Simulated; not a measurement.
# ScTa2: what a guessed cell relaxes into, part 3 of 3

Aim: relax a trial structure of ScTa2 and see where it ends.

DFT PBE, scalar-relativistic, plane waves, PAW. The steps go on from the part before.

## (6) Changed: symmetry.detect false, occupations.width 0.15

input.yaml

```yaml
crystal:
  lattice:
    - [3.8445174863, 0.0, 0.0]
    - [0.0, 3.8445174863, 0.0]
    - [0.0, 0.0, 4.9750297676]
  atoms:
    - { symbol: Sc, position: [0.0, 0.0, 0.5] }
    - { symbol: Ta, position: [0.5, 0.5, 0.0] }
    - { symbol: Ta, position: [0.5, 0.5, 0.5] }
  symmetry: { detect: false }
basis:
  ecutwfc: 420
kpoints:
  mp_grid: { grid: [12, 12, 10] }
hamiltonian:
  xc: pbe
scf:
  occupations: { method: gaussian, width: 0.15 }
output:
  forces: true
  eigenvalues: true
  stress: true
```

On the command line:

```console
> dft run input.yaml --threads 1 --pin off --max-ram 2560MiB --backend cpu --events-out ev --progress --plain --runs-dir out
```

Standard output, shortened:

```text
Warning: RAYON_NUM_THREADS=1 ignored (pool sized by the plan → 1); use --threads N
[...]
Pseudopotentials: kind: paw
Pseudopotential: Sc, paw, valence charge 11, recommended cutoff 420 eV (normal), Sc.paw
Pseudopotential: Ta, paw, valence charge 13, recommended cutoff 420 eV (normal), Ta.paw
Functional definition: PBE
[...]
Crystal: 3 atoms, lattice volume = 73.533 Å³
[...]
Fermi energy:    11.674045 eV
[...]
--- Forces (eV/Å), atoms counted from 1 ---
  atom   1  Sc     0.00000000    -0.00000000     0.00000002
  atom   2  Ta    -0.00000000     0.00000000    -0.00000002
  atom   3  Ta    -0.00000001     0.00000000     0.00000003
[...]
--- Stress (GPa, compression-positive) ---
        0.030616      -0.000000      -0.000000
       -0.000000       0.030616       0.000000
       -0.000000       0.000000      -0.086921
  P = ⅓ Tr σ = -0.0086 GPa (-0.086 kbar)
--- Band table (eV; the first three rows and the last of 724) ---
[... band rows left out ...]
[...]
```

Run time: 50 s. Hardware: 1 thread of Intel Xeon 6975P-C (Granite Rapids), shared host; peak memory 1.3 GiB.

```tsv
run	ending	energy change	pressure (GPa)	gap (eV)	force (eV/Å)	cycles	time
step 5	converged	0	0.0	0.00	0.00	-	50 s
variant	converged	-0.3 meV/atom (σ→0)	0.0	0.00	0.00	7	50 s
```

Changing the use of symmetry and smearing hardly moves the energy: -0.3 meV/atom.

## (7) Summary of results

This closing draws on all 3 parts. Changes of volume or cell count from the first structure of part 1.

| quantity | value |
| --- | --- |
| symmetry at the end (tolerance 0.05 Å) | space group P4/mmm (No. 123) |
| conventional cell | a = 3.845 Å, b = 3.845 Å, c = 4.975 Å, α = 90.00°, β = 90.00°, γ = 90.00° |
| volume | 24.51 Å³/atom |
| energy over the elements | +1.51 eV/atom |
| gap on the mesh | none (metal) |

**Reading.** The space group P4/mmm (No. 123) is kept, and the volume per atom grows by 41.8 % from the first guess. With a positive formation energy it can't be a ground state. No finished test with a distortion of lower symmetry is shown, so the end may be a saddle point. The runs treat Ta without spin-orbit coupling. Other magnetic orders were not searched.
